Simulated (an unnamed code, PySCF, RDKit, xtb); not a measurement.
# CH4O2Zn: ranking a sample of isomers, part 2 of 2

A sample of isomers of CH4O2Zn is drawn. Aim: find which of them has the lowest free energy at 298.15 K, then its properties. The sample is small against all isomers, and the most stable one of this formula need not be in it. One structure proposed beforehand is put among the starts (marked given), to see whether the search confirms or beats it.

xtb, the unnamed code and PySCF; isolated molecules.

## 13. The ranking

Energies in kcal/mol from c452ar; G adds the thermal terms to the CCSD(T)/def2-SVP + MP2/def2-TZVPP - MP2/def2-SVP energy. The columns left of the relaxed level are at the tight-binding geometries, except for labels with r, relaxed at the screening level.

```
 label                 SMILES     spin  r2SCAN-D4/def2-SVP  PBE0-D4/def2-SVP  HF/def2-SVP  MP2/def2-SVP  CCSD(T)/def2-SVP + MP2/def2-TZVPP - MP2/def2-SVP     G  share at equilibrium     T1
c452ar     [CH3][O][Zn][OH] ‡  singlet                 0.0               0.0          0.0           0.0                                               0.0   0.0               100.0 %  0.015
  c993  [OH][C]([OH])[ZnH2] ‡  singlet                69.8              61.4         63.0          68.0                                              70.1  65.5               < 0.1 %  0.016
```

‡ marks the bonded skeleton alone, with all bonds drawn single: no Lewis structure was assigned that passes a check against the bond lengths.

Lowest found: c452ar, `[CH3][O][Zn][OH]` ‡, a singlet of point group C1. Bond lengths: C1–O2 1.388 Å, O2–Zn4 1.767 Å, O3–Zn4 1.766 Å, C1–H5 1.106 Å, C1–H6 1.110 Å, C1–H7 1.111 Å, O3–H8 0.962 Å. Angles: C1–O2–Zn4 126.3°, O2–Zn4–O3 174.0°, O2–C1–H5 109.4°, O2–C1–H6 113.7°, O2–C1–H7 113.8°, Zn4–O3–H8 114.4°, H5–C1–H6 106.4°, H5–C1–H7 106.3°, H6–C1–H7 106.7°.

```xyz
8

C     0.1090    1.3087   -0.8192
O     0.8405    0.2988   -0.2094
O    -0.3286   -2.3252    1.8388
Zn    0.1860   -1.0279    0.7570
H     0.7985    1.9924   -1.3491
H    -0.4675    1.9354   -0.1068
H    -0.6131    0.9421   -1.5792
H    -0.4325   -3.1814    1.4122
```

‡ marks the bonded skeleton alone, with all bonds drawn single: no Lewis structure was assigned that passes a check against the bond lengths.

## 14. Density, orbitals and dipole (PBE0/def2-TZVPD)

The input, input.yaml:

```yaml
crystal:
  periodic: [false, false, false]
  atoms:
    - {symbol: C, position_ang: [0.108997, 1.308664, -0.819230]}
    - {symbol: O, position_ang: [0.840457, 0.298770, -0.209381]}
    - {symbol: O, position_ang: [-0.328604, -2.325210, 1.838844]}
    - {symbol: Zn, position_ang: [0.185995, -1.027904, 0.757001]}
    - {symbol: H, position_ang: [0.798476, 1.992391, -1.349129]}
    - {symbol: H, position_ang: [-0.467539, 1.935433, -0.106826]}
    - {symbol: H, position_ang: [-0.613053, 0.942101, -1.579218]}
    - {symbol: H, position_ang: [-0.432530, -3.181444, 1.412239]}
basis:
  gaussian: {orbitals: def2-TZVPD}
hamiltonian: {xc: {name: PBE0}}
output: {forces: true, orbitals: {seedname: orbitals}}
```

Command:

```
$ dft run input.yaml --threads 2 --pin off --max-ram 5220MiB --events-out events.jsonl --progress --plain --runs-dir runs
```

The program printed (excerpt; [...] marks lines left out):

```text
Warning: RAYON_NUM_THREADS=2 ignored (pool sized by the plan → 2); use --threads N
Functional definition: PBE0
  name "PBE0"
[...]
1283 factors; their error is unknown
[...]
mean field -53606.32071850 eV, -1969.9959507356 hartree, gradient 1.6e-5 eV, S^2 0.000000; 0 other end points of the search recorded, 0 dependent functions left out
[...]
reference -53606.32076136 eV, -1969.9959523109 hartree; 28, 28 occupied and 176, 176 virtual orbitals, 1283 factors
[...]
Atom 3 at     0.185995    -1.027904     0.757001 Å, force     0.042828     0.100668    -0.053095 eV/Å
Atom 4 at     0.798476     1.992391    -1.349129 Å, force    -0.121119    -0.233094     0.170098 eV/Å
Atom 5 at    -0.467539     1.935433    -0.106826 Å, force     0.191749    -0.232839    -0.148613 eV/Å
Atom 6 at    -0.613053     0.942101    -1.579218 Å, force     0.231380     0.029788     0.244535 eV/Å
Atom 7 at    -0.432530    -3.181444     1.412239 Å, force     0.005766     0.123947     0.088669 eV/Å
Dipole moment:    -0.172100    -0.100282    -0.239405 e Å
```

Wall time 6.6 s (2 threads of Arm Neoverse V1, shared host); peak memory 0.52 GiB.

## 15. Frequencies after a tight-binding relaxation (GFN2-xTB)

The input, start.xyz:

```xyz
8
c452ar
C      0.108997     1.308664    -0.819230
O      0.840457     0.298770    -0.209381
O     -0.328604    -2.325210     1.838844
Zn     0.185995    -1.027904     0.757001
H      0.798476     1.992391    -1.349129
H     -0.467539     1.935433    -0.106826
H     -0.613053     0.942101    -1.579218
H     -0.432530    -3.181444     1.412239
```

Command:

```
$ xtb start.xyz --gfn 2 --ohess tight
```

The program printed (excerpt; [...] marks lines left out):

```text
[...]
         ::                     SUMMARY                     ::
         :::::::::::::::::::::::::::::::::::::::::::::::::::::
         :: total energy             -12.834854160497 Eh    ::
         :: gradient norm              0.000243608370 Eh/a0 ::
         :: HOMO-LUMO gap              3.209831769081 eV    ::
         ::.................................................::
         :: SCC energy               -12.915969654618 Eh    ::
         :: -> isotropic ES            0.111922587007 Eh    ::
         :: -> anisotropic ES          0.001214667569 Eh    ::
         :: -> anisotropic XC         -0.000295749230 Eh    ::
         :: -> dispersion             -0.002896434063 Eh    ::
         :: repulsion energy           0.081115494121 Eh    ::
         :: add. restraining           0.000000000000 Eh    ::
         :: total charge               0.000000000000 e     ::
         :::::::::::::::::::::::::::::::::::::::::::::::::::::
[...]
          | TOTAL ENERGY              -12.834854160497 Eh   |
          | TOTAL ENTHALPY            -12.775922009180 Eh   |
          | TOTAL FREE ENERGY         -12.814470848251 Eh   |
          | GRADIENT NORM               0.000243632528 Eh/α |
[...]
```

## 16. Electronic excitations (TD-PBE0/def2-SVPD)

An in-house driver calls PySCF's response routines at TD-PBE0/def2-SVPD; it has no typed input.

The program printed:

```text
coarse grid: 32872 points
cycle   1  E = -1969.3062936479  dE = -2.101e-02  |g| = 1.129e+00  |ddm| = 3.192e+00
cycle   2  E = -1968.5307887458  dE =  7.755e-01  |g| = 2.258e+00  |ddm| = 3.032e+00
cycle   3  E = -1969.5375496071  dE = -1.007e+00  |g| = 1.333e-01  |ddm| = 2.151e+00
cycle   4  E = -1969.5393446753  dE = -1.795e-03  |g| = 1.112e-01  |ddm| = 1.772e-01
cycle   5  E = -1969.5409211231  dE = -1.576e-03  |g| = 1.001e-02  |ddm| = 8.291e-02
cycle   6  E = -1969.5409320619  dE = -1.094e-05  |g| = 6.798e-03  |ddm| = 1.229e-02
cycle   7  E = -1969.5409409156  dE = -8.854e-06  |g| = 1.276e-03  |ddm| = 5.445e-03
final grid: 68152 points
cycle   8  E = -1969.5409517358  dE =  3.635e-07  |g| = 1.986e-03  |ddm| = 2.957e-03
cycle   9  E = -1969.5409503169  dE =  1.419e-06  |g| = 3.466e-03  |ddm| = 3.841e-03
cycle  10  E = -1969.5409523846  dE = -2.068e-06  |g| = 2.762e-04  |ddm| = 2.480e-03
cycle  11  E = -1969.5409523970  dE = -1.247e-08  |g| = 2.804e-05  |ddm| = 2.135e-04
cycle  12  E = -1969.5409523972  dE = -1.373e-10  |g| = 6.369e-06  |ddm| = 2.844e-05
converged SCF energy = -1969.5409523972

Static polarisability (au): isotropic 43.839, principal 36.361 37.183 57.973

Singlet excitations
state   eV       nm        f      main configurations
  1   4.9329    251.3   0.00550   H->L 0.97
  2   5.4857    226.0   0.03980   H-1->L 0.87, H-2->L 0.08
  3   5.8877    210.6   0.04247   H-2->L 0.90
  4   6.3719    194.6   0.01163   H->L+1 0.74, H->L+2 0.23
  5   6.5562    189.1   0.03856   H->L+2 0.68, H->L+1 0.18, H-1->L+1 0.08
  6   6.7692    183.2   0.00044   H-1->L+1 0.69, H-3->L 0.16
  7   6.8504    181.0   0.04999   H-3->L 0.47, H-1->L+2 0.43
  8   6.9658    178.0   0.03758   H-1->L+2 0.47, H-3->L 0.21, H-1->L+1 0.18

Triplet excitations (Tamm-Dancoff, eV): 4.6276 4.9769 5.4068
```

The roots found:

```
excited state  energy (eV)  strength
            1        4.933    0.0055
            2        5.486    0.0398
            3        5.888    0.0425
            4        6.372    0.0116
            5        6.556    0.0386
            6        6.769    0.0004
            7        6.850    0.0500
            8        6.966    0.0376
```

## 17. NMR shieldings (GIAO PBE0/pcSseg-1)

An in-house driver calls PySCF's response routines at GIAO PBE0/pcSseg-1; it has no typed input.

The program printed:

```text
coarse grid: 32872 points
cycle   1  E = -1969.4095436161  dE = -3.693e-03  |g| = 1.466e+00  |ddm| = 2.675e+00
cycle   2  E = -1968.6173244999  dE =  7.922e-01  |g| = 2.838e+00  |ddm| = 2.355e+00
cycle   3  E = -1969.6913692550  dE = -1.074e+00  |g| = 8.517e-02  |ddm| = 1.669e+00
cycle   4  E = -1969.6919165522  dE = -5.473e-04  |g| = 6.322e-02  |ddm| = 9.465e-02
cycle   5  E = -1969.6922852544  dE = -3.687e-04  |g| = 2.101e-02  |ddm| = 3.332e-02
cycle   6  E = -1969.6923456030  dE = -6.035e-05  |g| = 2.563e-03  |ddm| = 1.130e-02
cycle   7  E = -1969.6923462762  dE = -6.733e-07  |g| = 9.055e-04  |ddm| = 1.727e-03
final grid: 68152 points
cycle   8  E = -1969.6923705665  dE =  6.894e-08  |g| = 1.276e-03  |ddm| = 1.290e-03
cycle   9  E = -1969.6923703205  dE =  2.460e-07  |g| = 2.124e-03  |ddm| = 1.512e-03
cycle  10  E = -1969.6923708050  dE = -4.845e-07  |g| = 3.068e-04  |ddm| = 8.287e-04
cycle  11  E = -1969.6923708177  dE = -1.272e-08  |g| = 1.429e-05  |ddm| = 1.401e-04
cycle  12  E = -1969.6923708178  dE = -1.683e-11  |g| = 6.977e-06  |ddm| = 1.225e-05
converged SCF energy = -1969.6923708178

GIAO shielding tensors (ppm)
atom      isotropic    diamagn.    paramagn.     s11        s22        s33       span
  0 C      126.057     240.060    -114.003     97.296     98.030    182.844     85.549
  1 O      344.469     391.371     -46.901    274.688    348.897    409.823    135.135
  2 O      366.084     384.517     -18.433    351.791    363.418    383.045     31.254
  3 Zn    1659.594    2523.096    -863.503   1232.548   1251.743   2494.490   1261.942
  4 H       27.296      27.251       0.045     23.195     24.306     34.386     11.191
  5 H       27.175      28.230      -1.055     22.538     24.543     34.445     11.907
  6 H       27.210      28.400      -1.191     22.585     24.568     34.475     11.890
  7 H       31.419      30.951       0.468     21.742     25.214     47.302     25.561
```

Isotropic shieldings (absolute, not shifts):

```
atoms  shielding (ppm)
   C1            126.1
   O2            344.5
   O3            366.1
  Zn4           1659.6
   H5            27.30
   H6            27.18
   H7            27.21
   H8            31.42
```

## 18. The cation at the same geometry (PBE0/def2-TZVPD)

Changes to input.yaml since step 14:

```diff
@@ -1 +1,3 @@
+basis:
+  gaussian: {orbitals: def2-TZVPD}
 crystal:
@@ -11,5 +13,4 @@
     - {symbol: H, position_ang: [-0.432530, -3.181444, 1.412239]}
-basis:
-  gaussian: {orbitals: def2-TZVPD}
+total_charge: 1
 hamiltonian: {xc: {name: PBE0}}
-output: {forces: true, orbitals: {seedname: orbitals}}
+magnetization: {spin_polarized: true, initial_magnetization: 1}
```

Command:

```
$ dft run input.yaml --threads 2 --pin off --max-ram 5220MiB --events-out events.jsonl --progress --plain --runs-dir runs
```

The program printed (excerpt; [...] marks lines left out):

```text
Warning: RAYON_NUM_THREADS=2 ignored (pool sized by the plan → 2); use --threads N
[... 2 set-up lines as earlier in the session ...]
[...]
1283 factors; their error is unknown
[...]
mean field -53596.53893443 eV, -1969.6364768014 hartree, gradient 3.5e-6 eV, S^2 0.757618; 7 other end points of the search recorded, 0 dependent functions left out
reference -53596.53897967 eV, -1969.6364784641 hartree; 28, 27 occupied and 176, 177 virtual orbitals, 1283 factors
Total energy: -53596.53897967 eV, -1969.6364784641 hartree
```

Run time: 34 s. Hardware: 2 threads of Arm Neoverse V1, shared host; peak memory 0.95 GiB.

Difference from the parent: 9.78 eV.

## 19. The anion at the same geometry (PBE0/def2-TZVPD)

Changes to input.yaml since step 18:

```diff
@@ -1,3 +1 @@
-basis:
-  gaussian: {orbitals: def2-TZVPD}
 crystal:
@@ -13,4 +11,12 @@
     - {symbol: H, position_ang: [-0.432530, -3.181444, 1.412239]}
-total_charge: 1
-hamiltonian: {xc: {name: PBE0}}
-magnetization: {spin_polarized: true, initial_magnetization: 1}
+basis:
+  gaussian:
+    orbitals: def2-TZVPD
+total_charge: -1
+magnetization:
+  spin_polarized: true
+  initial_magnetization: 1
+hamiltonian:
+  xc: pbe0
+scf:
+  lower_state_search: off
```

Command:

```
$ dft run input.yaml --threads 2 --pin off --max-ram 5220MiB --events-out events.jsonl --progress --plain --runs-dir runs
```

The program printed (excerpt; [...] marks lines left out):

```text
Warning: RAYON_NUM_THREADS=2 ignored (pool sized by the plan → 2); use --threads N
[... 2 set-up lines as earlier in the session ...]
[...]
1283 factors; their error is unknown
[...]
mean field -53606.08956233 eV, -1969.9874559033 hartree, gradient 7.0e-6 eV, S^2 0.750890; 0 other end points of the search recorded, 0 dependent functions left out
reference -53606.08962142 eV, -1969.9874580746 hartree; 29, 28 occupied and 175, 176 virtual orbitals, 1283 factors
Total energy: -53606.08962142 eV, -1969.9874580746 hartree
Checks for a lower state left out: stability, starts, cluster_reference, orbital_swaps, neighbouring_geometries, increment
```

Wall time 7.8 s (2 threads of Arm Neoverse V1, shared host); peak memory 0.6 GiB.

Parent less the species with the added electron: -0.23 eV. The extra electron isn't bound at this geometry, so the number measures the basis, not the molecule.

## 20. The triplet at the same geometry (PBE0/def2-TZVPD)

Changes to input.yaml since step 19:

```diff
@@ -12,11 +12,4 @@
 basis:
-  gaussian:
-    orbitals: def2-TZVPD
-total_charge: -1
-magnetization:
-  spin_polarized: true
-  initial_magnetization: 1
-hamiltonian:
-  xc: pbe0
-scf:
-  lower_state_search: off
+  gaussian: {orbitals: def2-TZVPD}
+magnetization: {spin_polarized: true, initial_magnetization: 2}
+hamiltonian: {xc: pbe0}
```

Command:

```
$ dft run input.yaml --threads 2 --pin off --max-ram 5220MiB --events-out events.jsonl --progress --plain --runs-dir runs
```

The program printed (excerpt; [...] marks lines left out):

```text
Warning: RAYON_NUM_THREADS=2 ignored (pool sized by the plan → 2); use --threads N
[... 2 set-up lines as earlier in the session ...]
[...]
1283 factors; their error is unknown
[...]
mean field -53601.50865180 eV, -1969.8191105460 hartree, gradient 1.0e-5 eV, S^2 2.007681; 6 other end points of the search recorded, 0 dependent functions left out
reference -53601.50869945 eV, -1969.8191122971 hartree; 29, 27 occupied and 175, 177 virtual orbitals, 1283 factors
Total energy: -53601.50869945 eV, -1969.8191122971 hartree
```

Wall time 35 s (2 threads of Arm Neoverse V1, shared host); peak memory 0.96 GiB.

It lies 4.81 eV above the singlet.

## 21. What came out

What follows sums up all 2 parts.

```
                                                   quantity                                                                             value
                                     lowest structure found                                                   [CH3][O][Zn][OH] ‡, singlet, C1
                                              next finalist                         [OH][C]([OH])[ZnH2] ‡, singlet, 65.5 kcal/mol higher in G
                  share at equilibrium, among the finalists                                                                           100.0 %
                                                     funnel  9 starts, 5 minima at GFN2-xTB, 7 screening runs, 1 rescued, 3 relaxed, 2 ranked
harmonic wavenumbers, lowest and highest (PBE0-D4/def2-SVP)                                                                  84 and 3915 cm⁻¹
                        rotational constants, same geometry                                                      1.468, 0.07982, 0.07731 cm⁻¹
                            dipole moment (PBE0/def2-TZVPD)                                                                            1.50 D
                              HOMO energy (PBE0/def2-TZVPD)                                                                          -7.52 eV
                              LUMO energy (PBE0/def2-TZVPD)                                                                          -1.18 eV
                            HOMO–LUMO gap (PBE0/def2-TZVPD)                                                                           6.35 eV
                      lowest excitation (TD-PBE0/def2-SVPD)                                                               4.93 eV (f = 0.005)
               strongest of the states computed, same level                                                               6.85 eV (f = 0.050)
        lowest triplet excitation, same level, Tamm-Dancoff                                                                           4.63 eV
                                 vertical ionisation energy                                                                           9.78 eV
                                 vertical electron affinity                                -0.23 eV (unbound: the value depends on the basis)
                              vertical triplet less singlet                                                                          +4.81 eV
```

What this shows: The search ends on `[CH3][O][Zn][OH]` ‡. The margin of 65.5 kcal/mol over the next finalist is beyond the usual error of the last level; it says nothing of structures that weren't ranked. r2SCAN-D4/def2-SVP, PBE0-D4/def2-SVP, HF/def2-SVP and MP2/def2-SVP already put its bonding pattern lowest among the structures in one piece. The structure proposed beforehand is the winner. Lowest found is not proven lowest: the search is finite, and each finalist counts with one conformer. Only 1 drawn pattern was tried, so whole families of isomers are missing, and the result ranks this sample alone.

‡ marks the bonded skeleton alone, with all bonds drawn single: no Lewis structure was assigned that passes a check against the bond lengths.
